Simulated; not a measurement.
**The pair CHN···H₅NSi: a pair, distance and turn**

Aim: map the energy of the pair CHN···H₅NSi over two coordinates, and find its wells, ridges and stiffness.

Program: an electronic-structure code. Level of theory: RKS B3LYP-D4/def2-SVPD. These are calculated values, not measurements.

## (1) The starting structure

10 atoms, charge 0, spin multiplicity 1.

Atoms are counted from 1 here; the program's logs count them from 0.

Bond lengths: C1–N2 1.164 Å, C1–H3 1.086 Å, Si4–N5 1.749 Å, Si4–H6 1.503 Å, Si4–H7 1.503 Å, Si4–H8 1.514 Å, N5–H9 1.023 Å, N5–H10 1.020 Å. Angles: N2–C1–H3 179.6°, N5–Si4–H6 107.4°, N5–Si4–H7 108.9°, N5–Si4–H8 116.3°, H6–Si4–H7 109.8°, H6–Si4–H8 107.5°, H7–Si4–H8 106.8°, Si4–N5–H9 116.9°, Si4–N5–H10 119.0°, H9–N5–H10 111.3°.

Coordinates:

| atom | x (Å) | y (Å) | z (Å) |
| --- | --- | --- | --- |
| C1 | 0.3162 | -0.0066 | -2.9183 |
| N2 | 0.0939 | -0.6703 | -1.9879 |
| H3 | 0.5242 | 0.6181 | -3.7816 |
| Si4 | 0.0388 | 0.6385 | 1.3447 |
| N5 | -0.2269 | -1.0783 | 1.1405 |
| H6 | 0.0795 | 0.9147 | 2.8219 |
| H7 | 1.3566 | 1.0054 | 0.7210 |
| H8 | -1.0028 | 1.5551 | 0.7393 |
| H9 | -0.2740 | -1.4285 | 0.1800 |
| H10 | -0.9057 | -1.5481 | 1.7403 |

This geometry comes from a loose relaxation at PBE in a small basis, which is not shown.

## (2) Relaxing the molecule

input.yaml

```yaml
crystal:
  periodic: [false, false, false]
  atoms:
    - { symbol: C, position_ang: [0.316195, -0.00657, -2.91826] }
    - { symbol: "N", position_ang: [0.093939, -0.670334, -1.987861] }
    - { symbol: H, position_ang: [0.524238, 0.618067, -3.781585] }
    - { symbol: Si, position_ang: [0.038781, 0.638505, 1.344713] }
    - { symbol: "N", position_ang: [-0.226928, -1.078333, 1.140456] }
    - { symbol: H, position_ang: [0.079547, 0.914706, 2.821882] }
    - { symbol: H, position_ang: [1.356623, 1.005372, 0.720973] }
    - { symbol: H, position_ang: [-1.002835, 1.555083, 0.739307] }
    - { symbol: H, position_ang: [-0.273993, -1.428529, 0.179967] }
    - { symbol: H, position_ang: [-0.905666, -1.548067, 1.740309] }
basis:
  gaussian: { orbitals: def2-SVPD }
hamiltonian:
  xc: { name: B3LYP }
  dispersion: d4
output:
  forces: true
relax:
  f_tol: 0.003
  max_steps: 120
```

The run is started by

```bash
> dft run input.yaml --threads 1 --pin off --max-ram 2560MiB --backend cpu --events-out ev --progress --plain --runs-dir out
```

Standard output:

```text
Warning: RAYON_NUM_THREADS=1 ignored (pool sized by the plan → 1); use --threads N
The last accepted step is kept in <dir> (removed where the run ends without a failure and the disk answers)
Engine: dft, x86_64-unknown-linux-gnu
Functional definition: B3LYP
  parameter a0 = 0.2
  parameter ax = 0.72
  parameter ac = 0.81
  exchange = (1 - a0 - ax)*slater_x + ax*b88_x + a0*exact_x
  correlation = (1 - ac)*vwn_rpa_c + ac*lyp_c
1140 factors; their error is unknown
mean field evaluation 1: about -11979.0353 eV, gradient 6.3e1 eV
mean field evaluation 2: about -11960.3484 eV, gradient 1.1e2 eV
mean field evaluation 4: about -11986.9530 eV, gradient 1.1e1 eV
mean field evaluation 8: about -11987.2165 eV, gradient 2.6e-1 eV
mean field evaluation 16: about -11987.2564 eV, gradient 3.3e-5 eV
mean field -11987.25639577 eV, -440.5235472905 hartree, gradient 3.3e-5 eV, S^2 0.000000; 0 other end points of the search recorded, 0 dependent functions left out
the calculation of the forces begins
reference -11987.25667969 eV, -440.5235577242 hartree; 20, 20 occupied and 112, 112 virtual orbitals, 1140 factors
relax step   1: F+E_penalty+E_count = -11987.48430107 eV  Δ(F+E_penalty+E_count) = +0.000e0 eV  max|allowed force component| = 1.149e0 eV/Å  Δτ_max = 0.0000 Å  (28 SCF iters, accepted)
these checks for a lower state are left out or cut short: starts, cluster_reference, orbital_swaps, neighbouring_geometries, increment
1140 factors; their error is unknown
mean field -11987.27591779 eV, -440.5242647113 hartree, gradient 8.9e-6 eV, S^2 0.000000; 0 other end points of the search recorded, 0 dependent functions left out
the calculation of the forces begins
reference -11987.27620156 eV, -440.5242751397 hartree; 20, 20 occupied and 112, 112 virtual orbitals, 1140 factors
relax step   2: F+E_penalty+E_count = -11987.50216741 eV  Δ(F+E_penalty+E_count) = -1.787e-2 eV  max|allowed force component| = 1.710e-1 eV/Å  Δτ_max = 0.0305 Å  (32 SCF iters, accepted)
these checks for a lower state are left out or cut short: starts, cluster_reference, orbital_swaps, neighbouring_geometries, increment
1140 factors; their error is unknown
mean field -11987.27327876 eV, -440.5241677288 hartree, gradient 9.8e-6 eV, S^2 0.000000; 0 other end points of the search recorded, 0 dependent functions left out
the calculation of the forces begins
reference -11987.27356145 eV, -440.5241781174 hartree; 20, 20 occupied and 112, 112 virtual orbitals, 1140 factors
relax step   3: F+E_penalty+E_count = -11987.50324179 eV  Δ(F+E_penalty+E_count) = -1.074e-3 eV  max|allowed force component| = 7.150e-2 eV/Å  Δτ_max = 0.0655 Å  (31 SCF iters, accepted)
these checks for a lower state are left out or cut short: starts, cluster_reference, orbital_swaps, neighbouring_geometries, increment
1140 factors; their error is unknown
mean field evaluation 32: about -11987.2334 eV, gradient 1.3e0 eV
mean field -11987.27625759 eV, -440.5242771989 hartree, gradient 2.7e-5 eV, S^2 0.000000; 0 other end points of the search recorded, 0 dependent functions left out
the calculation of the forces begins
reference -11987.27654075 eV, -440.5242876047 hartree; 20, 20 occupied and 112, 112 virtual orbitals, 1140 factors
relax step   4: F+E_penalty+E_count = -11987.50418275 eV  Δ(F+E_penalty+E_count) = -9.410e-4 eV  max|allowed force component| = 5.103e-2 eV/Å  Δτ_max = 0.0261 Å  (32 SCF iters, accepted)
these checks for a lower state are left out or cut short: starts, cluster_reference, orbital_swaps, neighbouring_geometries, increment
1140 factors; their error is unknown
mean field -11987.27715642 eV, -440.5243102302 hartree, gradient 2.7e-5 eV, S^2 0.000000; 0 other end points of the search recorded, 0 dependent functions left out
the calculation of the forces begins
reference -11987.27743971 eV, -440.5243206408 hartree; 20, 20 occupied and 112, 112 virtual orbitals, 1140 factors
relax step   5: F+E_penalty+E_count = -11987.50464421 eV  Δ(F+E_penalty+E_count) = -4.615e-4 eV  max|allowed force component| = 4.503e-2 eV/Å  Δτ_max = 0.0151 Å  (31 SCF iters, accepted)
these checks for a lower state are left out or cut short: starts, cluster_reference, orbital_swaps, neighbouring_geometries, increment
1140 factors; their error is unknown
mean field -11987.27784539 eV, -440.5243355493 hartree, gradient 2.6e-5 eV, S^2 0.000000; 0 other end points of the search recorded, 0 dependent functions left out
the calculation of the forces begins
reference -11987.27812876 eV, -440.5243459630 hartree; 20, 20 occupied and 112, 112 virtual orbitals, 1140 factors
relax step   6: F+E_penalty+E_count = -11987.50522910 eV  Δ(F+E_penalty+E_count) = -5.849e-4 eV  max|allowed force component| = 6.834e-2 eV/Å  Δτ_max = 0.0387 Å  (31 SCF iters, accepted)
these checks for a lower state are left out or cut short: starts, cluster_reference, orbital_swaps, neighbouring_geometries, increment
1140 factors; their error is unknown
mean field -11987.27770809 eV, -440.5243305038 hartree, gradient 2.6e-5 eV, S^2 0.000000; 0 other end points of the search recorded, 0 dependent functions left out
the calculation of the forces begins
reference -11987.27799146 eV, -440.5243409173 hartree; 20, 20 occupied and 112, 112 virtual orbitals, 1140 factors
relax step   7: F+E_penalty+E_count = -11987.50536305 eV  Δ(F+E_penalty+E_count) = -1.340e-4 eV  max|allowed force component| = 5.244e-2 eV/Å  Δτ_max = 0.0072 Å  (32 SCF iters, accepted)
these checks for a lower state are left out or cut short: starts, cluster_reference, orbital_swaps, neighbouring_geometries, increment
1140 factors; their error is unknown
mean field evaluation 64: about -11987.2776 eV, gradient 7.0e-4 eV
mean field -11987.27756999 eV, -440.5243254285 hartree, gradient 2.6e-5 eV, S^2 0.000000; 0 other end points of the search recorded, 0 dependent functions left out
the calculation of the forces begins
reference -11987.27785332 eV, -440.5243358407 hartree; 20, 20 occupied and 112, 112 virtual orbitals, 1140 factors
relax step   8: F+E_penalty+E_count = -11987.50551264 eV  Δ(F+E_penalty+E_count) = -1.496e-4 eV  max|allowed force component| = 1.100e-2 eV/Å  Δτ_max = 0.0168 Å  (31 SCF iters, accepted)
these checks for a lower state are left out or cut short: starts, cluster_reference, orbital_swaps, neighbouring_geometries, increment
1140 factors; their error is unknown
mean field -11987.27753981 eV, -440.5243243194 hartree, gradient 2.6e-5 eV, S^2 0.000000; 0 other end points of the search recorded, 0 dependent functions left out
the calculation of the forces begins
reference -11987.27782320 eV, -440.5243347337 hartree; 20, 20 occupied and 112, 112 virtual orbitals, 1140 factors
relax step   9: F+E_penalty+E_count = -11987.50552020 eV  Δ(F+E_penalty+E_count) = -7.568e-6 eV  max|allowed force component| = 1.656e-2 eV/Å  Δτ_max = 0.0096 Å  (32 SCF iters, accepted)
these checks for a lower state are left out or cut short: starts, cluster_reference, orbital_swaps, neighbouring_geometries, increment
1140 factors; their error is unknown
mean field -11987.27762141 eV, -440.5243273183 hartree, gradient 2.6e-5 eV, S^2 0.000000; 0 other end points of the search recorded, 0 dependent functions left out
the calculation of the forces begins
reference -11987.27790481 eV, -440.5243377328 hartree; 20, 20 occupied and 112, 112 virtual orbitals, 1140 factors
relax step  10: F+E_penalty+E_count = -11987.50554765 eV  Δ(F+E_penalty+E_count) = -2.745e-5 eV  max|allowed force component| = 3.643e-3 eV/Å  Δτ_max = 0.0109 Å  (32 SCF iters, accepted)
these checks for a lower state are left out or cut short: starts, cluster_reference, orbital_swaps, neighbouring_geometries, increment
1140 factors; their error is unknown
mean field -11987.27767039 eV, -440.5243291182 hartree, gradient 2.6e-5 eV, S^2 0.000000; 0 other end points of the search recorded, 0 dependent functions left out
the calculation of the forces begins
reference -11987.27795379 eV, -440.5243395328 hartree; 20, 20 occupied and 112, 112 virtual orbitals, 1140 factors
relax step  11: F+E_penalty+E_count = -11987.50555261 eV  Δ(F+E_penalty+E_count) = -4.959e-6 eV  max|allowed force component| = 3.373e-3 eV/Å  Δτ_max = 0.0029 Å  (33 SCF iters, accepted)
these checks for a lower state are left out or cut short: starts, cluster_reference, orbital_swaps, neighbouring_geometries, increment
1140 factors; their error is unknown
mean field -11987.27777255 eV, -440.5243328726 hartree, gradient 2.6e-5 eV, S^2 0.000000; 0 other end points of the search recorded, 0 dependent functions left out
the calculation of the forces begins
reference -11987.27805597 eV, -440.5243432880 hartree; 20, 20 occupied and 112, 112 virtual orbitals, 1140 factors
relax step  12: F+E_penalty+E_count = -11987.50555553 eV  Δ(F+E_penalty+E_count) = -2.917e-6 eV  max|allowed force component| = 3.845e-3 eV/Å  Δτ_max = 0.0056 Å  (32 SCF iters, accepted)
these checks for a lower state are left out or cut short: starts, cluster_reference, orbital_swaps, neighbouring_geometries, increment
1140 factors; their error is unknown
mean field evaluation 96: about -11987.2371 eV, gradient 3.6e-4 eV
mean field -11987.27781738 eV, -440.5243345199 hartree, gradient 2.6e-5 eV, S^2 0.000000; 0 other end points of the search recorded, 0 dependent functions left out
the calculation of the forces begins
reference -11987.27810079 eV, -440.5243449353 hartree; 20, 20 occupied and 112, 112 virtual orbitals, 1140 factors
relax step  13: F+E_penalty+E_count = -11987.50555830 eV  Δ(F+E_penalty+E_count) = -2.766e-6 eV  max|allowed force component| = 3.337e-3 eV/Å  Δτ_max = 0.0052 Å  (32 SCF iters, accepted)
these checks for a lower state are left out or cut short: starts, cluster_reference, orbital_swaps, neighbouring_geometries, increment
1140 factors; their error is unknown
mean field -11987.27781731 eV, -440.5243345174 hartree, gradient 2.6e-5 eV, S^2 0.000000; 0 other end points of the search recorded, 0 dependent functions left out
the calculation of the forces begins
reference -11987.27810072 eV, -440.5243449325 hartree; 20, 20 occupied and 112, 112 virtual orbitals, 1140 factors
relax step  14: F+E_penalty+E_count = -11987.50555952 eV  Δ(F+E_penalty+E_count) = -1.226e-6 eV  max|allowed force component| = 2.162e-3 eV/Å  Δτ_max = 0.0038 Å  (32 SCF iters, accepted)
these checks for a lower state are left out or cut short: starts, cluster_reference, orbital_swaps, neighbouring_geometries, increment
1140 factors; their error is unknown
mean field -11987.27791819 eV, -440.5243382246 hartree, gradient 1.1e-5 eV, S^2 0.000000; 0 other end points of the search recorded, 0 dependent functions left out
the calculation of the forces begins
reference -11987.27820162 eV, -440.5243486406 hartree; 20, 20 occupied and 112, 112 virtual orbitals, 1140 factors
relax step  15: F+E_penalty+E_count = -11987.50556011 eV  Δ(F+E_penalty+E_count) = -5.861e-7 eV  max|allowed force component| = 1.634e-3 eV/Å  Δτ_max = 0.0036 Å  (24 SCF iters, accepted)
1140 factors; their error is unknown
mean field evaluation 128: about -11987.2779 eV, gradient 5.6e-3 eV
mean field -11987.27791819 eV, -440.5243382246 hartree, gradient 1.0e-5 eV, S^2 0.000000; 1 other end points of the search recorded, 0 dependent functions left out
the calculation of the forces begins
reference -11987.27820162 eV, -440.5243486406 hartree; 20, 20 occupied and 112, 112 virtual orbitals, 1140 factors
Total energy: -11987.50584354 eV, -440.5327143269 hartree
Atom 0 at     0.335160    -0.001572    -2.948941 Å, force     0.000064     0.000007     0.000381 eV/Å
Atom 1 at     0.078115    -0.590324    -1.991908 Å, force    -0.000424    -0.000553     0.000836 eV/Å
Atom 2 at     0.577489     0.552892    -3.840050 Å, force     0.000195     0.000446    -0.001075 eV/Å
Atom 3 at     0.028248     0.640080     1.352442 Å, force     0.000259     0.000307    -0.000043 eV/Å
Atom 4 at    -0.270968    -1.055193     1.125617 Å, force     0.000399     0.000844     0.001634 eV/Å
Atom 5 at     0.097898     0.884281     2.821610 Å, force    -0.000035     0.000068    -0.000081 eV/Å
Atom 6 at     1.323634     1.018029     0.718290 Å, force    -0.000257    -0.000215     0.000068 eV/Å
Atom 7 at    -1.011955     1.558939     0.786449 Å, force     0.000029     0.000036     0.000066 eV/Å
Atom 8 at    -0.336671    -1.426258     0.184795 Å, force    -0.000012    -0.000491    -0.001150 eV/Å
Atom 9 at    -0.821050    -1.580973     1.791598 Å, force    -0.000217    -0.000450    -0.000635 eV/Å
Dipole moment:    -0.006645     0.120397    -0.714511 e Å
```

Wall time 60 s (1 thread of Intel Xeon Platinum 8488C (Sapphire Rapids), shared host); peak memory 0.28 GiB.

Along the way:

| step | energy from step 1 (eV) | largest force component (eV/Å) |
| --- | --- | --- |
| 1 | 0.0000 | 1.1488 |
| 2 | -0.0179 | 0.1710 |
| 3 | -0.0189 | 0.0715 |
| 4 | -0.0199 | 0.0510 |
| 5 | -0.0203 | 0.0450 |
| 6 | -0.0209 | 0.0683 |
| 7 | -0.0211 | 0.0524 |
| 8 | -0.0212 | 0.0110 |
| 9 | -0.0212 | 0.0166 |
| 10 | -0.0212 | 0.0036 |
| 11 | -0.0213 | 0.0034 |
| 12 | -0.0213 | 0.0038 |
| 13 | -0.0213 | 0.0033 |
| 14 | -0.0213 | 0.0022 |
| 15 | -0.0213 | 0.0016 |

Distances of close pairs at the start and the end, largest changes first:

| bond | before (Å) | after (Å) | change (Å) |
| --- | --- | --- | --- |
| Si4–H8 | 1.514 | 1.499 | -0.015 |
| Si4–N5 | 1.749 | 1.736 | -0.013 |
| Si4–H7 | 1.503 | 1.491 | -0.012 |
| Si4–H6 | 1.503 | 1.491 | -0.012 |
| C1–N2 | 1.164 | 1.153 | -0.012 |
| N5–H9 | 1.023 | 1.013 | -0.010 |
| N5–H10 | 1.020 | 1.011 | -0.009 |
| C1–H3 | 1.086 | 1.077 | -0.009 |

## (3) The part SiNH₅ alone, at the geometry typed

input.yaml

```yaml
crystal:
  periodic: [false, false, false]
  atoms:
    - { symbol: Si, position_ang: [0.028248, 0.64008, 1.352442] }
    - { symbol: "N", position_ang: [-0.270968, -1.055193, 1.125617] }
    - { symbol: H, position_ang: [0.097898, 0.884281, 2.82161] }
    - { symbol: H, position_ang: [1.323634, 1.018029, 0.71829] }
    - { symbol: H, position_ang: [-1.011955, 1.558939, 0.786449] }
    - { symbol: H, position_ang: [-0.336671, -1.426258, 0.184795] }
    - { symbol: H, position_ang: [-0.82105, -1.580973, 1.791598] }
basis:
  gaussian: { orbitals: def2-SVPD }
hamiltonian:
  xc: { name: B3LYP }
  dispersion: d4
output:
  forces: true
```

The run is started by

```bash
> dft run input.yaml --threads 1 --pin off --max-ram 2560MiB --backend cpu --events-out ev --progress --plain --runs-dir out
```

Standard output:

```text
Warning: RAYON_NUM_THREADS=1 ignored (pool sized by the plan → 1); use --threads N
[... 7 set-up lines as earlier in the session ...]
732 factors; their error is unknown
mean field evaluation 1: about -9441.2306 eV, gradient 5.3e1 eV
mean field evaluation 2: about -9431.0940 eV, gradient 8.2e1 eV
mean field evaluation 4: about -9446.7193 eV, gradient 7.3e-1 eV
mean field evaluation 8: about -9446.7674 eV, gradient 1.4e-1 eV
mean field -9446.76745233 eV, -347.1623006241 hartree, gradient 3.2e-5 eV, S^2 0.000000; 0 other end points of the search recorded, 0 dependent functions left out
the calculation of the forces begins
reference -9446.76768300 eV, -347.1623091011 hartree; 13, 13 occupied and 71, 71 virtual orbitals, 732 factors
Total energy: -9446.90360624 eV, -347.1673041880 hartree
Atom 0 at     0.028248     0.640080     1.352442 Å, force     0.036203     0.281611     0.169527 eV/Å
Atom 1 at    -0.270968    -1.055193     1.125617 Å, force     0.054523     0.032785    -0.162758 eV/Å
Atom 2 at     0.097898     0.884281     2.821610 Å, force    -0.001826    -0.029196    -0.026451 eV/Å
Atom 3 at     1.323634     1.018029     0.718290 Å, force    -0.010475    -0.048776    -0.027124 eV/Å
Atom 4 at    -1.011955     1.558939     0.786449 Å, force    -0.001594    -0.048911    -0.005282 eV/Å
Atom 5 at    -0.336671    -1.426258     0.184795 Å, force    -0.039879    -0.142302     0.102921 eV/Å
Atom 6 at    -0.821050    -1.580973     1.791598 Å, force    -0.036953    -0.045212    -0.050834 eV/Å
Dipole moment:    -0.157467    -0.183835    -0.070362 e Å
```

Run time: 1.3 s. Hardware: 1 thread of Intel Xeon Platinum 8488C (Sapphire Rapids), shared host; peak memory 0.14 GiB.

## (4) The part CHN alone, at the geometry typed

input.yaml

```yaml
crystal:
  periodic: [false, false, false]
  atoms:
    - { symbol: C, position_ang: [0.33516, -0.001572, -2.948941] }
    - { symbol: "N", position_ang: [0.078115, -0.590324, -1.991908] }
    - { symbol: H, position_ang: [0.577489, 0.552892, -3.84005] }
basis:
  gaussian: { orbitals: def2-SVPD }
hamiltonian:
  xc: { name: B3LYP }
  dispersion: d4
output:
  forces: true
```

The run is started by

```bash
> dft run input.yaml --threads 1 --pin off --max-ram 2560MiB --backend cpu --events-out ev --progress --plain --runs-dir out
```

Standard output:

```text
Warning: RAYON_NUM_THREADS=1 ignored (pool sized by the plan → 1); use --threads N
[... 7 set-up lines as earlier in the session ...]
408 factors; their error is unknown
mean field evaluation 1: about -2537.4535 eV, gradient 3.6e1 eV
mean field evaluation 2: about -2530.1242 eV, gradient 6.6e1 eV
mean field evaluation 4: about -2540.3986 eV, gradient 1.3e0 eV
mean field evaluation 8: about -2540.3977 eV, gradient 2.0e-2 eV
mean field -2540.39768366 eV, -93.3578929311 hartree, gradient 2.8e-5 eV, S^2 0.000000; 0 other end points of the search recorded, 0 dependent functions left out
the calculation of the forces begins
reference -2540.39783265 eV, -93.3578984064 hartree; 7, 7 occupied and 41, 41 virtual orbitals, 408 factors
Total energy: -2540.42784224 eV, -93.3590012385 hartree
Atom 0 at     0.335160    -0.001572    -2.948941 Å, force     0.043962     0.099022    -0.131673 eV/Å
Atom 1 at     0.078115    -0.590324    -1.991908 Å, force    -0.040213    -0.091299     0.134271 eV/Å
Atom 2 at     0.577489     0.552892    -3.840050 Å, force    -0.003750    -0.007723    -0.002598 eV/Å
Dipole moment:     0.141956     0.325001    -0.525763 e Å
```

It took 0.36 s on 1 thread of Intel Xeon Platinum 8488C (Sapphire Rapids), shared host; peak memory 0.099 GiB.

## (5) The grid

- distance Si4···N2: 11 values from 2.994 to 4.994 Å
- turn of C1, N2, H3 about its own atom N2: 10 values from −180 to 144 °, periodic

Nothing else is relaxed (both partners rigid). Energies count from the two partners far apart, frozen as in the relaxed pair, each in its own basis (no counterpoise correction). Points are written as (first, second).

Of the runs on the grid, 3 are shown in the steps below; the others differ only in the two coordinates.

(Part 1 of 2 ends here.)
